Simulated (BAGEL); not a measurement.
**doublet [GaBrF2]−: levels of theory compared**

We compute a comparison of 5 runs (UHF/STO-3G, ROHF/6-31G*, UHF/6-31G*, ROHF/aug-cc-pVDZ, UHF/aug-cc-pVDZ) of doublet [GaBrF2]−. 

The calculation is run with BAGEL 1.2.2.

### 1 Starting point

The species is [GaBrF2]− (4 atoms), meant as a doublet with charge -1. SMILES of the parent species: `[F][Ga]([F])[Br]`. The shape is that of a PBE0-D4/def2-TZVP optimisation. That shape belongs to the parent species and isn't relaxed for this state.

Bond lengths: F1–Ga2 1.731 Å, Ga2–F3 1.731 Å, Ga2–Br4 2.237 Å. Angles: F1–Ga2–F3 115.9°, F1–Ga2–Br4 122.0°, F3–Ga2–Br4 122.0°.

### 2 A single-point energy at UHF/STO-3G (density fitting with qzvpp-jkfit) (run 1)

The input, calc.json:

```json
{ "bagel" : [

{
  "title" : "molecule",
  "basis" : "sto-3g",
  "df_basis" : "qzvpp-jkfit",
  "angstrom" : true,
  "geometry" : [
    { "atom" : "F", "xyz" : [   -0.791100,   -0.453200,    1.527800 ] },
    { "atom" : "Ga", "xyz" : [    0.056900,   -0.066300,    0.069400 ] },
    { "atom" : "F", "xyz" : [    1.694200,   -0.619800,   -0.023200 ] },
    { "atom" : "Br", "xyz" : [   -0.904500,    1.079000,   -1.594200 ] }
  ]
},
{
  "title" : "uhf",
  "charge" : -1,
  "nopen" : 1
},
{
  "title" : "print",
  "file" : "orbitals.molden",
  "orbitals" : true
}

]}
```

Started as:

```sh
$ BAGEL_NUM_THREADS=1 BAGEL calc.json > calc.out
```

The program printed:

```text
* using 1 threads per process

  ===============================================================
  ===============================================================

  *** Geometry ***

  { "atom" : "F", "xyz" : [     -1.494962,     -0.856424,      2.887124 ] },
  { "atom" : "Ga", "xyz" : [      0.107525,     -0.125289,      0.131147 ] },
  { "atom" : "F", "xyz" : [      3.201574,     -1.171252,     -0.043842 ] },
  { "atom" : "Br", "xyz" : [     -1.709257,      2.039014,     -3.012601 ] },

  Number of auxiliary basis functions:      686

  Since a DF basis is specified, we compute 2- and 3-index integrals:
    o Being stored without compression. Storage requirement is 0.012 GB

  Number of basis functions:       46
  Number of electrons      :       84

    * METHOD: MOLECULE                             0.42

  *** Open-shell HF ***

  === Nuclear Repulsion ===
   537.7013452244

      * DIIS with orbital gradients will be used.

  === UHF iteration (sto-3g) ===
      0      -4641.35249356          0.01947478           0.19
      1      -4641.45193915          0.00477912           0.19
      2      -4641.45994447          0.00179983           0.19
      3      -4641.46106003          0.00069241           0.19
      4      -4641.46171979          0.00039511           0.19
      5      -4641.46216017          0.00028325           0.19
      6      -4641.46245912          0.00026319           0.19
      7      -4641.46269789          0.00021866           0.19
      8      -4641.46314785          0.00012943           0.19
      9      -4641.46317016          0.00012382           0.19
     10      -4641.46319141          0.00012005           0.19
     11      -4641.46322458          0.00013822           0.19
     12      -4641.46314213          0.00011508           0.19
     13      -4641.46314580          0.00003662           0.19
     14      -4641.46314954          0.00001758           0.19
     15      -4641.46315022          0.00001238           0.19
     16      -4641.46315083          0.00000966           0.19
     17      -4641.46315112          0.00000762           0.19
     18      -4641.46315152          0.00000486           0.19
     19      -4641.46315168          0.00000336           0.19
     20      -4641.46315173          0.00000363           0.19
     21      -4641.46315172          0.00000332           0.19
     22      -4641.46315170          0.00000221           0.19
     23      -4641.46315171          0.00000155           0.19
     24      -4641.46315172          0.00000094           0.19
     25      -4641.46315172          0.00000060           0.19
     26      -4641.46315172          0.00000049           0.19
     27      -4641.46315172          0.00000038           0.19
     28      -4641.46315172          0.00000030           0.19
     29      -4641.46315172          0.00000026           0.19
     30      -4641.46315172          0.00000029           0.19
     31      -4641.46315172          0.00000023           0.19
     32      -4641.46315172          0.00000014           0.19
     33      -4641.46315172          0.00000010           0.19
     34      -4641.46315172          0.00000009           0.19
     35      -4641.46315172          0.00000008           0.19
     36      -4641.46315172          0.00000007           0.19
     37      -4641.46315172          0.00000005           0.19
     38      -4641.46315172          0.00000004           0.19
     39      -4641.46315172          0.00000004           0.19
     40      -4641.46315172          0.00000003           0.19
     41      -4641.46315172          0.00000002           0.19
     42      -4641.46315172          0.00000001           0.19
    * SCF iteration converged.

    * S^2 (UHF) is 0.7587

    * Permanent dipole moment:
           (    0.104109,    -0.122535,     0.180044) a.u.

    * METHOD: UHF                                  8.34

    * METHOD: PRINT                                0.01

  ===============================================================
```

Run time: 9 s. Hardware: 1 thread of Arm Neoverse V1, shared host; peak memory 0.11 GiB.

### 3 A single-point energy at ROHF/6-31G(d) (density fitting with qzvpp-jkfit, spherical functions) (run 2)

The input, hf.json:

```json
{ "bagel" : [

{
  "title" : "molecule",
  "basis" : "6-31gs.json",
  "df_basis" : "qzvpp-jkfit",
  "angstrom" : true,
  "geometry" : [
    { "atom" : "F", "xyz" : [   -0.791100,   -0.453200,    1.527800 ] },
    { "atom" : "Ga", "xyz" : [    0.056900,   -0.066300,    0.069400 ] },
    { "atom" : "F", "xyz" : [    1.694200,   -0.619800,   -0.023200 ] },
    { "atom" : "Br", "xyz" : [   -0.904500,    1.079000,   -1.594200 ] }
  ]
},
{ "title" : "rohf", "charge" : -1, "nopen" : 1 },
{ "title" : "print", "file" : "orbitals.molden", "orbitals" : true }

]}
```

The basis set 6-31G* is read from a file made from the Basis Set Exchange's data (not shown).

Started as:

```sh
$ BAGEL_NUM_THREADS=1 BAGEL hf.json > hf.out
```

The program printed:

```text
* using 1 threads per process

  ===============================================================
  ===============================================================

  *** Geometry ***

  { "atom" : "F", "xyz" : [     -1.494962,     -0.856424,      2.887124 ] },
  { "atom" : "Ga", "xyz" : [      0.107525,     -0.125289,      0.131147 ] },
  { "atom" : "F", "xyz" : [      3.201574,     -1.171252,     -0.043842 ] },
  { "atom" : "Br", "xyz" : [     -1.709257,      2.039014,     -3.012601 ] },

  Number of auxiliary basis functions:      686

  Since a DF basis is specified, we compute 2- and 3-index integrals:
    o Being stored without compression. Storage requirement is 0.046 GB

  Number of basis functions:       92
  Number of electrons      :       84

    * METHOD: MOLECULE                             0.60

  *** Open-shell HF ***

  === Nuclear Repulsion ===
   537.7013452244

      * DIIS with orbital gradients will be used.

  === ROHF iteration (6-31gs.json) ===
      0      -4693.77647979          0.03852158           0.43
      1      -4693.92933202          0.02837170           0.42
      2      -4693.99907976          0.01900789           0.42
      3      -4694.05549317          0.00085466           0.42
      4      -4694.05585832          0.00041896           0.42
      5      -4694.05608697          0.00010234           0.42
      6      -4694.05614422          0.00006011           0.42
      7      -4694.05615416          0.00002579           0.42
      8      -4694.05615867          0.00000544           0.42
      9      -4694.05615742          0.00000270           0.42
     10      -4694.05615736          0.00000112           0.42
     11      -4694.05615731          0.00000054           0.42
     12      -4694.05615728          0.00000046           0.42
     13      -4694.05615729          0.00000043           0.42
     14      -4694.05615729          0.00000043           0.42
     15      -4694.05615729          0.00000043           0.42
     16      -4694.05615729          0.00000044           0.42
     17      -4694.05615729          0.00000044           0.42
     18      -4694.05615729          0.00000043           0.42
     19      -4694.05615729          0.00000042           0.42
     20      -4694.05615729          0.00000038           0.42
     21      -4694.05615728          0.00000037           0.42
     22      -4694.05615727          0.00000026           0.42
     23      -4694.05615727          0.00000018           0.42
     24      -4694.05615727          0.00000013           0.42
     25      -4694.05615727          0.00000006           0.42
     26      -4694.05615727          0.00000004           0.42
     27      -4694.05615727          0.00000002           0.42
     28      -4694.05615727          0.00000001           0.42
    * SCF iteration converged.

    * S^2 (ROHF) is 0.7500

    * Permanent dipole moment:
           (    0.391811,    -0.473392,     0.678748) a.u.

    * METHOD: ROHF                                12.58

    * METHOD: PRINT                                0.02

  ===============================================================
```

It took 14 s on 1 thread of Arm Neoverse V1, shared host; peak memory 0.2 GiB.

Run 3 isn't shown in full; the table further down has it.

### 4 The energy at ROHF/aug-cc-pVDZ (density fitting with qzvpp-jkfit) (run 4)

The input, input.json:

```json
{ "bagel": [

{
  "title": "molecule",
  "basis": "aug-cc-pvdz.json",
  "df_basis": "qzvpp-jkfit",
  "angstrom": true,
  "geometry": [
    { "atom": "F", "xyz": [      -0.791100,      -0.453200,       1.527800 ] },
    { "atom": "Ga", "xyz": [       0.056900,      -0.066300,       0.069400 ] },
    { "atom": "F", "xyz": [       1.694200,      -0.619800,      -0.023200 ] },
    { "atom": "Br", "xyz": [      -0.904500,       1.079000,      -1.594200 ] }
  ]
},

{
  "title": "rohf",
  "charge": -1,
  "nopen": 1
},

{
  "title": "print",
  "file": "orbitals.molden",
  "orbitals": true
}

]}
```

The basis set aug-cc-pVDZ is read from a file made from the Basis Set Exchange's data (not shown).

Started as:

```sh
$ BAGEL_NUM_THREADS=1 BAGEL input.json > input.out
```

The program printed:

```text
* using 1 threads per process

  ===============================================================
  ===============================================================

  *** Geometry ***

  { "atom" : "F", "xyz" : [     -1.494962,     -0.856424,      2.887124 ] },
  { "atom" : "Ga", "xyz" : [      0.107525,     -0.125289,      0.131147 ] },
  { "atom" : "F", "xyz" : [      3.201574,     -1.171252,     -0.043842 ] },
  { "atom" : "Br", "xyz" : [     -1.709257,      2.039014,     -3.012601 ] },

  Number of auxiliary basis functions:      686

  Since a DF basis is specified, we compute 2- and 3-index integrals:
    o Being stored without compression. Storage requirement is 0.076 GB

  Number of basis functions:      118
  Number of electrons      :       84

    * METHOD: MOLECULE                             0.64

  *** Open-shell HF ***

  === Nuclear Repulsion ===
   537.7013452244

      * DIIS with orbital gradients will be used.

  === ROHF iteration (aug-cc-pvdz.json) ===
      0      -4694.20065880          0.03265265           0.57
      1      -4694.39840264          0.03073025           0.56
      2      -4694.52911907          0.01810912           0.56
      3      -4694.64710537          0.00165904           0.56
      4      -4694.64922746          0.00061998           0.57
      5      -4694.64974893          0.00035278           0.57
      6      -4694.65034178          0.00018711           0.56
      7      -4694.65050254          0.00007541           0.56
      8      -4694.65052328          0.00002985           0.56
      9      -4694.65052310          0.00001247           0.56
     10      -4694.65052295          0.00000613           0.56
     11      -4694.65052232          0.00000392           0.56
     12      -4694.65052253          0.00000188           0.56
     13      -4694.65052246          0.00000122           0.56
     14      -4694.65052247          0.00000050           0.56
     15      -4694.65052243          0.00000029           0.56
     16      -4694.65052242          0.00000022           0.56
     17      -4694.65052242          0.00000020           0.56
     18      -4694.65052241          0.00000020           0.56
     19      -4694.65052241          0.00000019           0.56
     20      -4694.65052241          0.00000017           0.56
     21      -4694.65052241          0.00000015           0.56
     22      -4694.65052241          0.00000010           0.56
     23      -4694.65052241          0.00000006           0.56
     24      -4694.65052241          0.00000002           0.56
     25      -4694.65052241          0.00000001           0.56
    * SCF iteration converged.

    * S^2 (ROHF) is 0.7500

    * Permanent dipole moment:
           (    0.407551,    -0.476506,     0.704303) a.u.

    * METHOD: ROHF                                15.14

    * METHOD: PRINT                                0.03

  ===============================================================
```

It took 16 s on 1 thread of Arm Neoverse V1, shared host; peak memory 0.26 GiB.

### 5 The energy at UHF/aug-cc-pVDZ (density fitting with qzvpp-jkfit) (run 5)

The input, input.json:

```json
{ "bagel" : [

{
  "title" : "molecule",
  "basis" : "aug-cc-pvdz.json",
  "df_basis" : "qzvpp-jkfit",
  "angstrom" : true,
  "geometry" : [
    { "atom" : "F", "xyz" : [   -0.791100,   -0.453200,    1.527800 ] },
    { "atom" : "Ga", "xyz" : [    0.056900,   -0.066300,    0.069400 ] },
    { "atom" : "F", "xyz" : [    1.694200,   -0.619800,   -0.023200 ] },
    { "atom" : "Br", "xyz" : [   -0.904500,    1.079000,   -1.594200 ] }
  ]
},
{
  "title" : "uhf",
  "charge" : -1,
  "nopen" : 1
},
{
  "title" : "print",
  "file" : "orbitals.molden",
  "orbitals" : true
}

]}
```

The basis set aug-cc-pVDZ is read from a file made from the Basis Set Exchange's data (not shown).

Started as:

```sh
$ BAGEL_NUM_THREADS=1 BAGEL input.json > input.out
```

The program printed:

```text
* using 1 threads per process

  ===============================================================
  ===============================================================

  *** Geometry ***

  { "atom" : "F", "xyz" : [     -1.494962,     -0.856424,      2.887124 ] },
  { "atom" : "Ga", "xyz" : [      0.107525,     -0.125289,      0.131147 ] },
  { "atom" : "F", "xyz" : [      3.201574,     -1.171252,     -0.043842 ] },
  { "atom" : "Br", "xyz" : [     -1.709257,      2.039014,     -3.012601 ] },

  Number of auxiliary basis functions:      686

  Since a DF basis is specified, we compute 2- and 3-index integrals:
    o Being stored without compression. Storage requirement is 0.076 GB

  Number of basis functions:      118
  Number of electrons      :       84

    * METHOD: MOLECULE                             0.64

  *** Open-shell HF ***

  === Nuclear Repulsion ===
   537.7013452244

      * DIIS with orbital gradients will be used.

  === UHF iteration (aug-cc-pvdz.json) ===
      0      -4694.20065880          0.03265265           0.58
      1      -4694.40004217          0.03066335           0.56
      2      -4694.53088854          0.01808393           0.57
      3      -4694.64820780          0.00162289           0.56
      4      -4694.65027095          0.00060608           0.56
      5      -4694.65077522          0.00032912           0.57
      6      -4694.65131343          0.00016062           0.56
      7      -4694.65144937          0.00007282           0.56
      8      -4694.65147965          0.00003012           0.56
      9      -4694.65148361          0.00001206           0.56
     10      -4694.65148421          0.00000494           0.56
     11      -4694.65148428          0.00000292           0.56
     12      -4694.65148431          0.00000145           0.57
     13      -4694.65148432          0.00000090           0.56
     14      -4694.65148432          0.00000046           0.57
     15      -4694.65148432          0.00000028           0.56
     16      -4694.65148432          0.00000022           0.56
     17      -4694.65148432          0.00000020           0.56
     18      -4694.65148432          0.00000019           0.56
     19      -4694.65148432          0.00000018           0.56
     20      -4694.65148432          0.00000016           0.56
     21      -4694.65148433          0.00000010           0.56
     22      -4694.65148433          0.00000005           0.56
     23      -4694.65148433          0.00000003           0.56
     24      -4694.65148433          0.00000002           0.56
     25      -4694.65148433          0.00000001           0.56
    * SCF iteration converged.

    * S^2 (UHF) is 0.7542

    * Permanent dipole moment:
           (    0.397122,    -0.464863,     0.686339) a.u.

    * METHOD: UHF                                 15.15

    * METHOD: PRINT                                0.03

  ===============================================================
```

Run time: 16 s. Hardware: 1 thread of Arm Neoverse V1, shared host; peak memory 0.26 GiB.

### 6 The series

```tsv
run	level	energy (Eh)	⟨S²⟩	wall time
1	UHF/STO-3G (density fitting with qzvpp-jkfit)	-4641.463152	0.759	9 s
2	ROHF/6-31G* (density fitting with qzvpp-jkfit, spherical functions)	-4694.056157	0.750	14 s
3	UHF/6-31G* (density fitting with qzvpp-jkfit, spherical functions)	-4694.057820	0.756	12 s
4	ROHF/aug-cc-pVDZ (density fitting with qzvpp-jkfit)	-4694.650522	0.750	16 s
5	UHF/aug-cc-pVDZ (density fitting with qzvpp-jkfit)	-4694.651484	0.754	16 s
```

### 7 Outcome

| quantity | value |
| --- | --- |
| run 5: total energy | -4694.65148 Eh |
| run 5: ⟨S²⟩ | 0.754 |

In run 1 the basis is minimal, so dipoles, gaps and forces are rough. All runs together took 67 s, the longest 16 s.
